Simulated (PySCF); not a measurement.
# ReF6−: ligand-field states

Wanted: ligand-field states for ReF6−.

Programs: PySCF 2.14.0, with routines of our own; each step states its level. All values are computed. Atoms count from 0.

## 1. The system as given

7 atoms, charge -1, states of the metal's open shell are computed; geometry from: model geometry, bond lengths from ionic radii.

## 2. Ligand-field states: state-averaged CASSCF

What the job is given:

```
{"job": {"kind": "lf", "basis": {"metal": "x2c-TZVPall", "ligand": "x2c-SVPall"}, "nevpt": true}, "charge": -1, "metal": "Re", "open_shell": "d2"}
Re     0.000000     0.000000     0.000000
F      1.329361    -0.767507     1.085419
F      0.000000     1.535013     1.085419
F     -1.329361    -0.767507     1.085419
F      1.329361     0.767507    -1.085419
F     -1.329361     0.767507    -1.085419
F     -0.000000    -1.535013    -1.085419
```

Level: state-averaged CASSCF of the metal d shell, SC-NEVPT2 on the averaged canonical orbitals, state-interaction spin-orbit coupling.

Command:

```
$ OMP_NUM_THREADS=1 python lf_run.py task.json out
```

The driver reads the jobs from task.json and runs them one after another.

The program printed:

```text
basis functions 165, electrons 130, active (2e, 5o)
stage 1: DIIS on the effective Fock matrix, level shift 0.30
cycle   1  E = -17284.9893202170  dE = -1.728e+04  max|g| = 1.568e+00
cycle   2  E = -17282.8639097022  dE =  2.125e+00  max|g| = 1.780e+00
cycle   3  E = -17285.8685442529  dE = -3.005e+00  max|g| = 9.733e-01
cycle   4  E = -17286.9842864425  dE = -1.116e+00  max|g| = 4.582e-01
cycle   5  E = -17287.1083933420  dE = -1.241e-01  max|g| = 1.542e-01
cycle   6  E = -17287.1259476901  dE = -1.755e-02  max|g| = 5.645e-02
cycle   7  E = -17287.1285559750  dE = -2.608e-03  max|g| = 4.764e-02
cycle   8  E = -17287.1302747570  dE = -1.719e-03  max|g| = 1.529e-02
cycle   9  E = -17287.1304117931  dE = -1.370e-04  max|g| = 7.072e-03
cycle  10  E = -17287.1304488767  dE = -3.708e-05  max|g| = 2.360e-03
cycle  11  E = -17287.1304522721  dE = -3.395e-06  max|g| = 9.083e-04
cycle  12  E = -17287.1304527907  dE = -5.186e-07  max|g| = 4.805e-04
cycle  13  E = -17287.1304530015  dE = -2.108e-07  max|g| = 1.904e-04
cycle  14  E = -17287.1304530312  dE = -2.973e-08  max|g| = 9.999e-05
cycle  15  E = -17287.1304530381  dE = -6.821e-09  max|g| = 5.007e-05
cycle  16  E = -17287.1304530399  dE = -1.819e-09  max|g| = 2.557e-05
cycle  17  E = -17287.1304530403  dE = -4.184e-10  max|g| = 1.271e-05
cycle  18  E = -17287.1304530404  dE = -1.164e-10  max|g| = 6.777e-06
converged average energy = -17287.1304530404

 mult deg   label        CASSCF/cm-1   NEVPT2/cm-1
   3   3   3T1g                0.0           0.0
   1   3   1T2g             9708.7        8350.8
   1   2   1Eg             10153.4        8422.6
   1   1   1A1g            23448.9       19548.1
   3   3   3T2g            40750.1       42343.8
   3   3   3T1g            49608.8       48354.1
   1   3   1T2g            51024.7       50599.6
   1   3   1T1g            54407.7       53014.5
   3   1   3A2g            82574.7       85620.8
   1   2   1Eg             94288.1       93900.2
   1   1   1A1g           106945.3      102558.7

spin-orbit levels / cm-1
      0.00  x2  3T1g 0.93 1Eg 0.06
    242.62  x3  3T1g 0.93 1T2g 0.05
   4759.30  x3  3T1g 0.99
   5567.67  x1  3T1g 0.92 1A1g 0.07
  11542.12  x2  1T2g 0.93 3T1g 0.05
  11542.13  x1  1T2g 0.93 3T1g 0.05
  11865.81  x1  1Eg 0.93 3T1g 0.06
  11865.82  x1  1Eg 0.93 3T1g 0.06
  23380.98  x1  1A1g 0.91 3T1g 0.07
  43975.34  x1  3T2g 1.00
  44692.47  x1  3T2g 0.94
  44692.49  x2  3T2g 0.94
  45938.89  x3  3T2g 0.92 3T1g 0.05 1T1g 0.03
  46007.50  x2  3T2g 0.89 3T1g 0.09
  49622.96  x1  3T1g 0.96
  50580.08  x2  3T1g 0.91 1T1g 0.06 3T2g 0.03
  50580.09  x1  3T1g 0.91 1T1g 0.06 3T2g 0.03
  51058.21  x2  3T1g 0.58 1T2g 0.41
  51058.24  x1  3T1g 0.58 1T2g 0.41
  53601.99  x1  3T1g 0.89 3T2g 0.09
  53602.04  x1  3T1g 0.89 3T2g 0.09
  55945.69  x2  1T2g 0.57 3T1g 0.40
  55945.73  x1  1T2g 0.57 3T1g 0.40
  57087.99  x1  1T1g 0.91 3T2g 0.05 3T1g 0.04
  57088.03  x2  1T1g 0.91 3T2g 0.05 3T1g 0.04
  89704.97  x3  3A2g 0.98
  97830.87  x1  1Eg 0.99
  97830.88  x1  1Eg 0.99
 106543.18  x1  1A1g 0.99
```

Wall time 21 s (1 thread of Arm Neoverse V1, shared host); peak memory 0.44 GiB.

Warnings kept with the result: strongly covalent, metal-shell active space is small for this complex.

Key values:

| quantity | value |
| --- | --- |
| spin-orbit constant ζ | 3375 cm⁻¹ |

Powder susceptibility:

| T (K) | χT (cm³ K/mol) | μ(eff) |
| --- | --- | --- |
| 2 | 0.001 | 0.10 |
| 5 | 0.003 | 0.16 |
| 10 | 0.006 | 0.22 |
| 20 | 0.012 | 0.31 |
| 30 | 0.018 | 0.38 |
| 50 | 0.031 | 0.49 |
| 75 | 0.046 | 0.61 |
| 100 | 0.061 | 0.70 |
| 150 | 0.087 | 0.83 |
| 200 | 0.107 | 0.93 |
| 250 | 0.123 | 0.99 |
| 300 | 0.136 | 1.04 |

## 3. Ligand-field states: state-averaged CASSCF (polar angle and twist at [50, 60]°)

What the job is given:

```
{"job": {"kind": "lf", "basis": {"metal": "x2c-TZVPall", "ligand": "x2c-SVPall"}, "nevpt": true, "reuse": true}, "charge": -1, "metal": "Re", "open_shell": "d2"}
Re     0.000000     0.000000     0.000000
F      1.247218    -0.720082     1.208441
F      0.000000     1.440164     1.208441
F     -1.247218    -0.720082     1.208441
F      1.247218     0.720082    -1.208441
F     -1.247218     0.720082    -1.208441
F     -0.000000    -1.440164    -1.208441
```

With the program's defaults for keys left out, this is: state-averaged CASSCF of the metal d shell, SC-NEVPT2 on the averaged canonical orbitals, state-interaction spin-orbit coupling.

The program printed:

```text
basis functions 165, electrons 130, active (2e, 5o)
start from the orbitals of the previous structure
stage 1: DIIS on the effective Fock matrix, level shift 0.30
cycle   1  E = -17285.9682290326  dE = -1.729e+04  max|g| = 1.122e+01
cycle   2  E = -17287.0337233808  dE = -1.065e+00  max|g| = 3.667e-01
cycle   3  E = -17287.1051709976  dE = -7.145e-02  max|g| = 9.792e-02
cycle   4  E = -17287.1120413201  dE = -6.870e-03  max|g| = 4.817e-02
cycle   5  E = -17287.1146930108  dE = -2.652e-03  max|g| = 1.963e-02
cycle   6  E = -17287.1150684301  dE = -3.754e-04  max|g| = 9.070e-03
cycle   7  E = -17287.1151340672  dE = -6.564e-05  max|g| = 4.281e-03
cycle   8  E = -17287.1151488224  dE = -1.476e-05  max|g| = 1.335e-03
cycle   9  E = -17287.1151513067  dE = -2.484e-06  max|g| = 5.462e-04
cycle  10  E = -17287.1151517875  dE = -4.808e-07  max|g| = 2.668e-04
cycle  11  E = -17287.1151518868  dE = -9.930e-08  max|g| = 1.265e-04
cycle  12  E = -17287.1151519052  dE = -1.838e-08  max|g| = 5.834e-05
cycle  13  E = -17287.1151519089  dE = -3.711e-09  max|g| = 2.613e-05
cycle  14  E = -17287.1151519097  dE = -8.440e-10  max|g| = 1.128e-05
cycle  15  E = -17287.1151519099  dE = -1.673e-10  max|g| = 4.815e-06
converged average energy = -17287.1151519099

 mult deg   label        CASSCF/cm-1   NEVPT2/cm-1
   3   1   3A2g                0.0           0.0
   3   2   3Eg              1644.2        1782.1
   1   2   1Eg              9237.0        7922.1
   1   1   1A1g            10626.8        9467.4
   1   2   1Eg             12536.3       10923.9
   1   1   1A1g            25006.9       21293.2
   3   1   3A1g            41024.3       42973.5
   3   2   3Eg             42358.5       44080.4
   3   1   3A2g            48790.0       48120.9
   3   2   3Eg             52155.8       51105.4
   1   2   1Eg             51804.1       51560.6
   1   1   1A1g            51799.6       51662.7
   1   1   1A2g            54806.6       53651.5
   1   2   1Eg             56882.7       55791.7
   3   1   3A2g            84494.1       87794.0
   1   2   1Eg             96042.5       95976.6
   1   1   1A1g           108565.5      104505.0

spin-orbit levels / cm-1
      0.00  x1  3A2g 0.79 3Eg 0.13 1A1g 0.07
    301.44  x2  3A2g 0.61 3Eg 0.33 1Eg 0.04
    884.39  x2  3Eg 0.90 1Eg 0.06
   4765.81  x2  3Eg 0.64 3A2g 0.34
   6089.83  x1  3Eg 0.99
   6244.82  x1  3Eg 0.82 3A2g 0.11 1A1g 0.05
  10451.74  x2  1Eg 0.92 3Eg 0.06
  12162.56  x1  1A1g 0.90 3A2g 0.08
  13477.25  x1  1Eg 0.93 3Eg 0.04
  13477.26  x1  1Eg 0.93 3Eg 0.04
  24198.55  x1  1A1g 0.92 3Eg 0.04
  44572.66  x1  3A1g 0.52 3Eg 0.47
  44591.32  x2  3A1g 0.80 3A2g 0.11 3Eg 0.07
  45436.50  x1  3Eg 0.96
  45971.81  x1  3Eg 0.52 3A1g 0.44
  46216.13  x1  3Eg 0.84 3A1g 0.05 1Eg 0.04
  46216.14  x1  3Eg 0.84 3A1g 0.05 1Eg 0.04
  47497.25  x2  3Eg 0.93 3Eg 0.05
  49698.61  x1  3A2g 0.79 3Eg 0.10 1A1g 0.08
  50948.53  x2  3A2g 0.68 3Eg 0.19 3A1g 0.09
  51997.85  x1  3Eg 0.63 1A1g 0.33
  52137.27  x2  1Eg 0.49 3Eg 0.41 3A2g 0.06
  52357.01  x1  3Eg 0.90 1A2g 0.09
  54858.15  x1  3Eg 0.83 3A2g 0.08 3Eg 0.04
  54858.17  x1  3Eg 0.83 3A2g 0.08 3Eg 0.04
  56075.52  x1  1A1g 0.57 3Eg 0.24 3A2g 0.17
  56947.20  x2  3Eg 0.49 1Eg 0.44 3Eg 0.04
  56974.62  x1  1A2g 0.88 3Eg 0.08
  58858.71  x1  1Eg 0.94
  58858.74  x1  1Eg 0.94
```

It took 14 s on 1 thread of Arm Neoverse V1, shared host; peak memory 0.45 GiB.

Warnings kept with the result: strongly covalent, metal-shell active space is small for this complex.

Key values:

| quantity | value |
| --- | --- |
| spin-orbit constant ζ | 3358 cm⁻¹ |

Powder susceptibility:

| T (K) | χT (cm³ K/mol) | μ(eff) |
| --- | --- | --- |
| 2 | 0.002 | 0.14 |
| 20 | 0.023 | 0.43 |
| 100 | 0.115 | 0.96 |
| 300 | 0.223 | 1.33 |

## 4. Ligand-field states: state-averaged CASSCF (polar angle and twist at [59, 60]°)

What the job is given:

```
{"job": {"kind": "lf", "basis": {"metal": "x2c-TZVPall", "ligand": "x2c-SVPall"}, "nevpt": true, "reuse": true}, "charge": -1, "metal": "Re", "open_shell": "d2"}
Re     0.000000     0.000000     0.000000
F      1.395578    -0.805737     0.968272
F      0.000000     1.611475     0.968272
F     -1.395578    -0.805737     0.968272
F      1.395578     0.805737    -0.968272
F     -1.395578     0.805737    -0.968272
F     -0.000000    -1.611475    -0.968272
```

With the program's defaults for keys left out, this is: state-averaged CASSCF of the metal d shell, SC-NEVPT2 on the averaged canonical orbitals, state-interaction spin-orbit coupling.

The program printed:

```text
basis functions 165, electrons 130, active (2e, 5o)
start from the orbitals of the previous structure
stage 1: DIIS on the effective Fock matrix, level shift 0.30
cycle   1  E = -17283.7379225037  dE = -1.728e+04  max|g| = 1.510e+01
cycle   2  E = -17286.8530749956  dE = -3.115e+00  max|g| = 6.262e-01
cycle   3  E = -17287.0788789550  dE = -2.258e-01  max|g| = 1.557e-01
cycle   4  E = -17287.1012203141  dE = -2.234e-02  max|g| = 1.212e-01
cycle   5  E = -17287.1160216680  dE = -1.480e-02  max|g| = 4.461e-02
cycle   6  E = -17287.1185347596  dE = -2.513e-03  max|g| = 2.132e-02
cycle   7  E = -17287.1188798683  dE = -3.451e-04  max|g| = 9.769e-03
cycle   8  E = -17287.1189556569  dE = -7.579e-05  max|g| = 4.207e-03
cycle   9  E = -17287.1189694107  dE = -1.375e-05  max|g| = 1.686e-03
cycle  10  E = -17287.1189724202  dE = -3.010e-06  max|g| = 6.510e-04
cycle  11  E = -17287.1189729643  dE = -5.440e-07  max|g| = 3.071e-04
cycle  12  E = -17287.1189730858  dE = -1.216e-07  max|g| = 1.417e-04
cycle  13  E = -17287.1189731113  dE = -2.547e-08  max|g| = 6.268e-05
cycle  14  E = -17287.1189731173  dE = -6.003e-09  max|g| = 3.053e-05
cycle  15  E = -17287.1189731188  dE = -1.455e-09  max|g| = 1.629e-05
cycle  16  E = -17287.1189731191  dE = -3.165e-10  max|g| = 9.986e-06
converged average energy = -17287.1189731191

 mult deg   label        CASSCF/cm-1   NEVPT2/cm-1
   3   2   3Eg                 0.0           0.0
   3   1   3A2g             1472.3        1909.6
   1   1   1A1g             9121.8        7495.2
   1   2   1Eg              9200.6        7845.4
   1   2   1Eg             11898.9       10641.9
   1   1   1A1g            24274.3       20689.3
   3   2   3Eg             40702.2       42452.5
   3   1   3A1g            42498.8       44340.1
   3   2   3Eg             49725.7       48904.8
   1   2   1Eg             50610.5       50269.1
   3   1   3A2g            51713.6       50778.1
   1   1   1A1g            52448.5       52285.6
   1   2   1Eg             55334.8       54337.9
   1   1   1A2g            55940.7       54954.2
   3   1   3A2g            83869.4       87151.5
   1   2   1Eg             95394.6       95329.6
   1   1   1A1g           107912.3      103850.8

spin-orbit levels / cm-1
      0.00  x2  3Eg 0.90 1Eg 0.05 3A2g 0.03
    250.07  x2  3Eg 0.65 3A2g 0.28 1Eg 0.06
    252.65  x1  3Eg 0.54 3A2g 0.38 1A1g 0.06
   3846.29  x1  3Eg 0.99
   5397.34  x2  3A2g 0.60 3Eg 0.37
   5990.66  x1  3A2g 0.59 3Eg 0.34 1A1g 0.05
  10353.13  x1  1A1g 0.91 3Eg 0.07
  10719.47  x2  1Eg 0.91 3A2g 0.07
  13401.83  x2  1Eg 0.93 3Eg 0.05
  23864.33  x1  1A1g 0.91 3Eg 0.05
  44148.11  x1  3Eg 0.81 3A1g 0.18
  44473.42  x1  3Eg 0.79 3A1g 0.13 3Eg 0.03
  44473.44  x1  3Eg 0.79 3A1g 0.13 3Eg 0.03
  44625.00  x1  3Eg 0.93
  44945.86  x2  3Eg 0.91 3Eg 0.05
  47186.60  x1  3A1g 0.74 3Eg 0.14 3Eg 0.09
  47287.96  x2  3A1g 0.77 3Eg 0.13 1Eg 0.04
  50011.74  x1  3Eg 0.87 3A2g 0.08
  50588.37  x1  3Eg 0.89 3A1g 0.04 1A2g 0.04
  50866.98  x1  1Eg 0.46 3Eg 0.30 3A2g 0.19
  50867.01  x1  1Eg 0.46 3Eg 0.30 3A2g 0.19
  51598.11  x1  3Eg 0.80 3A2g 0.09 1Eg 0.03
  51598.13  x1  3Eg 0.80 3A2g 0.09 1Eg 0.03
  52484.67  x1  3A2g 0.55 1A1g 0.42
  54327.02  x1  3A2g 0.46 3Eg 0.44 3Eg 0.06
  54327.05  x1  3A2g 0.46 3Eg 0.44 3Eg 0.06
  55830.22  x1  1Eg 0.45 3Eg 0.30 3A2g 0.22
  55830.26  x1  1Eg 0.45 3Eg 0.30 3A2g 0.22
  57156.45  x1  1A1g 0.54 3A2g 0.33 3Eg 0.07
  57643.38  x1  1Eg 0.93
```

It took 14 s on 1 thread of Arm Neoverse V1, shared host; peak memory 0.46 GiB.

Warnings kept with the result: strongly covalent, metal-shell active space is small for this complex.

In short:

| quantity | value |
| --- | --- |
| spin-orbit constant ζ | 3362 cm⁻¹ |

Powder susceptibility:

| T (K) | χT (cm³ K/mol) | μ(eff) |
| --- | --- | --- |
| 2 | 0.089 | 0.84 |
| 20 | 0.100 | 0.90 |
| 100 | 0.146 | 1.08 |
| 300 | 0.194 | 1.25 |

## 5. Ligand-field states: state-averaged CASSCF (polar angle and twist at [54.7356, 45]°)

What the job is given:

```
{"job": {"kind": "lf", "basis": {"metal": "x2c-TZVPall", "ligand": "x2c-SVPall"}, "nevpt": true, "reuse": true}, "charge": -1, "metal": "Re", "open_shell": "d2"}
Re     0.000000     0.000000     0.000000
F      1.418167    -0.587424     1.085419
F     -0.200359     1.521881     1.085419
F     -1.217808    -0.934457     1.085419
F      1.418167     0.587424    -1.085419
F     -1.217808     0.934457    -1.085419
F     -0.200359    -1.521881    -1.085419
```

With the program's defaults for keys left out, this is: state-averaged CASSCF of the metal d shell, SC-NEVPT2 on the averaged canonical orbitals, state-interaction spin-orbit coupling.

The program printed:

```text
basis functions 165, electrons 130, active (2e, 5o)
start from the orbitals of the previous structure
stage 1: DIIS on the effective Fock matrix, level shift 0.30
cycle   1  E = -17284.3746593866  dE = -1.728e+04  max|g| = 7.892e+00
cycle   2  E = -17286.9226338920  dE = -2.548e+00  max|g| = 4.833e-01
cycle   3  E = -17287.1000821198  dE = -1.774e-01  max|g| = 1.342e-01
cycle   4  E = -17287.1165271353  dE = -1.645e-02  max|g| = 8.740e-02
cycle   5  E = -17287.1248503343  dE = -8.323e-03  max|g| = 2.514e-02
cycle   6  E = -17287.1259734275  dE = -1.123e-03  max|g| = 1.072e-02
cycle   7  E = -17287.1261430385  dE = -1.696e-04  max|g| = 5.053e-03
cycle   8  E = -17287.1261800996  dE = -3.706e-05  max|g| = 2.252e-03
cycle   9  E = -17287.1261866712  dE = -6.572e-06  max|g| = 9.292e-04
cycle  10  E = -17287.1261880098  dE = -1.339e-06  max|g| = 4.170e-04
cycle  11  E = -17287.1261882577  dE = -2.479e-07  max|g| = 2.118e-04
cycle  12  E = -17287.1261883099  dE = -5.215e-08  max|g| = 1.046e-04
cycle  13  E = -17287.1261883208  dE = -1.095e-08  max|g| = 5.021e-05
cycle  14  E = -17287.1261883234  dE = -2.554e-09  max|g| = 2.348e-05
cycle  15  E = -17287.1261883239  dE = -5.311e-10  max|g| = 1.094e-05
cycle  16  E = -17287.1261883241  dE = -1.346e-10  max|g| = 5.014e-06
converged average energy = -17287.1261883241

 mult deg   label        CASSCF/cm-1   NEVPT2/cm-1
   3   2   3E                  0.0           0.0
   3   1   3A2              1561.4        1630.9
   1   1   1A1              9151.7        7731.5
   1   2   1E               9957.1        8428.6
   1   2   1E              11313.9        9783.9
   1   1   1A1             23856.4       20011.1
   3   2   3E              38929.0       40389.7
   3   1   3A1             39595.7       41129.9
   3   2   3E              47857.2       46533.7
   3   1   3A2             48134.2       46896.0
   1   2   1E              49108.2       48502.4
   1   1   1A1             49931.8       49396.4
   1   2   1E              52587.6       51152.3
   1   1   1A2             53373.3       51846.5
   3   1   3A2             78879.3       81716.5
   1   2   1E              90455.4       89887.5
   1   1   1A1            103042.4       98476.9

spin-orbit levels / cm-1
      0.00  x2  3E 0.93 1E 0.04
    577.96  x2  3E 0.63 3A2 0.29 1E 0.06
   1002.61  x1  3A2 0.48 3E 0.43 1A1 0.07
   4605.90  x1  3E 0.99
   5466.44  x2  3A2 0.64 3E 0.34
   6012.73  x1  3E 0.49 3A2 0.43 1A1 0.07
  10814.32  x1  1A1 0.91 3A2 0.04 3E 0.03
  11570.07  x2  1E 0.91 3A2 0.04
  12829.16  x2  1E 0.93 3E 0.04
  23611.88  x1  1A1 0.91 3E 0.04 3A2 0.03
  42055.69  x1  3E 0.78 3A1 0.22
  42641.17  x1  3E 0.94
  42829.40  x2  3E 0.69 3A1 0.26
  43843.18  x2  3E 0.89 3E 0.04
  44257.68  x2  3A1 0.62 3E 0.26 3A2 0.07
  44449.07  x1  3A1 0.73 3E 0.19 3E 0.05
  47742.07  x1  3E 0.73 3A2 0.22
  48523.70  x1  3E 0.93 1A2 0.04
  48725.86  x2  3E 0.66 3A2 0.20 1E 0.07
  49051.83  x2  1E 0.40 3E 0.31 3A2 0.27
  49482.77  x1  3A2 0.50 1A1 0.36 3E 0.13
  51703.85  x2  3E 0.57 3A2 0.32 3E 0.06
  53787.12  x2  1E 0.52 3E 0.30 3A2 0.12
  54263.19  x1  1A1 0.62 3A2 0.25 3E 0.10
  55118.59  x2  1E 0.88 3E 0.06 3E 0.04
  55622.25  x1  1A2 0.93
  85627.23  x1  3A2 0.98
  85639.28  x2  3A2 0.98
  93645.17  x2  1E 0.99
 102298.58  x1  1A1 0.99
```

Wall time 14 s (1 thread of Arm Neoverse V1, shared host); peak memory 0.45 GiB.

Warnings kept with the result: strongly covalent, metal-shell active space is small for this complex.

From this job:

| quantity | value |
| --- | --- |
| spin-orbit constant ζ | 3329 cm⁻¹ |

Powder susceptibility:

| T (K) | χT (cm³ K/mol) | μ(eff) |
| --- | --- | --- |
| 2 | 0.075 | 0.78 |
| 20 | 0.081 | 0.81 |
| 100 | 0.108 | 0.93 |
| 300 | 0.166 | 1.15 |

## 6. Ligand-field states: state-averaged CASSCF (polar angle and twist at [52, 30]°)

What the job is given:

```
{"job": {"kind": "lf", "basis": {"metal": "x2c-TZVPall", "ligand": "x2c-SVPall"}, "nevpt": true, "reuse": true}, "charge": -1, "metal": "Re", "open_shell": "d2"}
Re     0.000000     0.000000     0.000000
F      1.430981    -0.383430     1.157444
F     -0.383430     1.430981     1.157444
F     -1.047551    -1.047551     1.157444
F      1.430981     0.383430    -1.157444
F     -1.047551     1.047551    -1.157444
F     -0.383430    -1.430981    -1.157444
```

Level: state-averaged CASSCF of the metal d shell, SC-NEVPT2 on the averaged canonical orbitals, state-interaction spin-orbit coupling.

The program printed:

```text
basis functions 165, electrons 130, active (2e, 5o)
start from the orbitals of the previous structure
stage 1: DIIS on the effective Fock matrix, level shift 0.30
cycle   1  E = -17284.7253106553  dE = -1.728e+04  max|g| = 6.115e+00
cycle   2  E = -17286.9580267572  dE = -2.233e+00  max|g| = 4.121e-01
cycle   3  E = -17287.1021910120  dE = -1.442e-01  max|g| = 1.043e-01
cycle   4  E = -17287.1150170636  dE = -1.283e-02  max|g| = 6.471e-02
cycle   5  E = -17287.1199467189  dE = -4.930e-03  max|g| = 1.901e-02
cycle   6  E = -17287.1204952877  dE = -5.486e-04  max|g| = 7.624e-03
cycle   7  E = -17287.1205871755  dE = -9.189e-05  max|g| = 3.788e-03
cycle   8  E = -17287.1206067199  dE = -1.954e-05  max|g| = 1.774e-03
cycle   9  E = -17287.1206101080  dE = -3.388e-06  max|g| = 7.705e-04
cycle  10  E = -17287.1206107535  dE = -6.454e-07  max|g| = 3.103e-04
cycle  11  E = -17287.1206108760  dE = -1.226e-07  max|g| = 1.359e-04
cycle  12  E = -17287.1206109000  dE = -2.400e-08  max|g| = 6.996e-05
cycle  13  E = -17287.1206109052  dE = -5.202e-09  max|g| = 3.481e-05
cycle  14  E = -17287.1206109065  dE = -1.248e-09  max|g| = 1.688e-05
cycle  15  E = -17287.1206109067  dE = -2.146e-10  max|g| = 8.201e-06
converged average energy = -17287.1206109067

 mult deg   label        CASSCF/cm-1   NEVPT2/cm-1
   3   2   3E                  0.0           0.0
   3   1   3A2              4865.3        4864.3
   1   1   1A1              7643.0        6133.0
   1   2   1E              10615.5        8898.7
   1   2   1E              13599.1       12130.5
   1   1   1A1             24452.2       20791.1
   3   2   3E              34870.9       36059.9
   3   1   3A1             36175.3       37713.3
   3   1   3A2             42571.9       41914.2
   3   2   3E              44168.9       42727.7
   1   2   1E              44413.5       43534.9
   1   1   1A1             47292.6       46453.9
   1   2   1E              48373.3       46925.1
   1   1   1A2             50299.3       48558.3
   3   1   3A2             70723.2       73088.6
   1   2   1E              81677.7       80934.9
   1   1   1A1             93980.1       89297.6

spin-orbit levels / cm-1
      0.00  x2  3E 0.96
   1420.20  x2  3E 0.82 3A2 0.10 1E 0.07
   2753.25  x1  3E 0.57 3A2 0.27 1A1 0.14
   5048.80  x1  3E 0.99
   7333.11  x1  3A2 0.41 3E 0.39 1A1 0.13
   7927.16  x2  3A2 0.82 3E 0.13
   9896.33  x1  1A1 0.70 3A2 0.26
  12292.39  x2  1E 0.88 3A2 0.06 3E 0.03
  15061.12  x2  1E 0.96
  24575.64  x1  1A1 0.89 3A2 0.06
  37944.14  x1  3E 0.91 3A1 0.09
  38383.97  x1  3E 0.95
  38768.58  x2  3E 0.80 3A1 0.12
  39900.04  x2  3A1 0.51 3E 0.31 3A2 0.15
  40235.24  x2  3E 0.76 3A1 0.15 3A2 0.04
  41090.67  x1  3A1 0.87 3E 0.08
  43861.44  x1  3E 0.56 3A2 0.39 1A1 0.03
  44249.03  x2  3E 0.59 1E 0.29 1E 0.06
  44745.70  x1  3E 0.97
  45445.68  x1  3A2 0.40 1E 0.27 3E 0.22
  45445.69  x1  3A2 0.40 1E 0.27 3E 0.22
  45479.19  x1  3A2 0.47 3E 0.35 1A1 0.18
  47690.38  x1  3E 0.66 3A2 0.23 3A1 0.06
  47690.40  x1  3E 0.66 3A2 0.23 3A1 0.06
  49120.94  x1  1E 0.39 3E 0.32 3A2 0.14
  49120.96  x1  1E 0.39 3E 0.32 3A2 0.14
  50696.57  x1  1A1 0.80 3A2 0.12 3E 0.06
  51537.14  x2  1E 0.78 3E 0.14 3E 0.04
  52263.16  x1  1A2 0.96
  76980.16  x1  3A2 0.97
```

Wall time 14 s (1 thread of Arm Neoverse V1, shared host); peak memory 0.46 GiB.

Warnings kept with the result: strongly covalent, metal-shell active space is small for this complex.

In short:

| quantity | value |
| --- | --- |
| spin-orbit constant ζ | 3230 cm⁻¹ |

Powder susceptibility:

| T (K) | χT (cm³ K/mol) | μ(eff) |
| --- | --- | --- |
| 2 | 0.071 | 0.75 |
| 20 | 0.076 | 0.78 |
| 100 | 0.097 | 0.88 |
| 300 | 0.152 | 1.10 |

[end of part 1 of 2]
